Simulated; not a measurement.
# SbTe2O: one candidate of a structure search

Aim: relax a trial structure of SbTe2O and see where it ends.

Program: an electronic-structure code. Level of theory: DFT PBE, scalar-relativistic, plane waves, PAW. These are calculated values, not measurements.

### 1 Starting point

Symmetry: P4mm, No. 99, tetragonal system. The conventional cell has a = 4.908 Å, b = 4.908 Å, c = 5.531 Å, α = 90.00°, β = 90.00°, γ = 90.00°. Sb (site symmetry 4mm) is surrounded by 4 Te at 2.46 Å. Te (site symmetry 2mm) is surrounded by 2 Sb at 2.46 Å and 2 O at 2.55 Å. Around O (site symmetry 4mm) lie 4 Te at 2.55 Å.

Coordinates:

```xyz
4
Lattice="4.9083 0.0000 0.0000 0.0000 4.9083 0.0000 0.0000 0.0000 5.5311" Properties=species:S:1:pos:R:3 pbc="T T T"
Sb    0.0000    0.0000    1.3076
Te    2.4542    0.0000    1.1231
Te    0.0000    2.4542    1.1231
O     2.4542    2.4542    0.4459
```

Recipe of the guess: random cell by space group and Wyckoff sites (P4mm, No. 99). The dimensions are guesses.

### 2 Probe: one point on a coarse mesh

The input, input.yaml:

```yaml
crystal:
  lattice:
    - [4.90831285, 0.0, 0.0]
    - [0.0, 4.90831285, 0.0]
    - [0.0, 0.0, 5.53112003]
  atoms:
    - { symbol: Sb, position: [0.0, 0.0, 0.23641521] }
    - { symbol: Te, position: [0.5, 0.0, 0.20305842] }
    - { symbol: Te, position: [0.0, 0.5, 0.20305842] }
    - { symbol: O, position: [0.5, 0.5, 0.08061108] }
basis:
  ecutwfc: 420
kpoints:
  mp_grid: { grid: [4, 4, 4] }
hamiltonian:
  xc: pbe
scf:
  occupations: { method: gaussian, width: 0.1 }
  lower_state_search: "off"
output:
  forces: true
  stress: true
  eigenvalues: true
```

Started as:

```sh
$ dft run input.yaml --threads 1 --pin off --max-ram 2560MiB --backend cpu --events-out ev --progress --plain --runs-dir out
```

Output (excerpt; [...] marks lines left out):

```text
Warning: RAYON_NUM_THREADS=1 ignored (pool sized by the plan → 1); use --threads N
[...]
Pseudopotentials: kind: paw
Pseudopotential: Sb, paw, valence charge 15, recommended cutoff 420 eV (normal), Sb.paw
Pseudopotential: Te, paw, valence charge 16, recommended cutoff 420 eV (normal), Te.paw
Pseudopotential: O, paw, valence charge 6, recommended cutoff 420 eV (normal), O.paw
Functional definition: PBE
[...]
Crystal: 4 atoms, lattice volume = 133.253 Å³
Basis set: ecut = 420 eV, 2583 PW (Γ), exchange–correlation on 72×72×80 points (8 copies of the dense FFT grid, shifted against one another)
Bands: 32, of which v1, the nominal top of the filled ones, is band 27 counted from 1 (26 counted from 0)
Symmetry: 8 space group operations
[...]
SCF converged after 8 iterations
Free energy (F): -21004.118839 eV
[...]
E sigma→0 (E₀):  -21004.112825 eV
Entropy (-TS):   -0.012028 eV (-3.007 meV/atom)
Fermi energy:    6.023652 eV
[...]
--- Forces (eV/Å), atoms counted from 1 ---
  atom   1  Sb     0.00000000     0.00000000     1.62696901
  atom   2  Te     0.00000000     0.00000000    -1.70493060
  atom   3  Te     0.00000000     0.00000000    -1.70493060
  atom   4  O     -0.00000000     0.00000000     1.78296529
[...]
--- Stress (GPa, compression-positive) ---
       31.752604       0.000000       0.000000
        0.000000      31.752604       0.000000
        0.000000       0.000000      -1.270972
  P = ⅓ Tr σ = 20.7447 GPa (207.447 kbar)
--- Band table (eV; the first three rows and the last of 18) ---
[...]
```

Run time: 2.9 s. Hardware: 1 thread of AMD EPYC 9R45 (Zen 5), shared host; peak memory 0.4 GiB.

Read-out: pressure 20.7 GPa, largest force 1.78 eV/Å, gap on this mesh none (metal). A guess like this is first relaxed loosely on the coarse mesh.

[end of part 1 of 3]
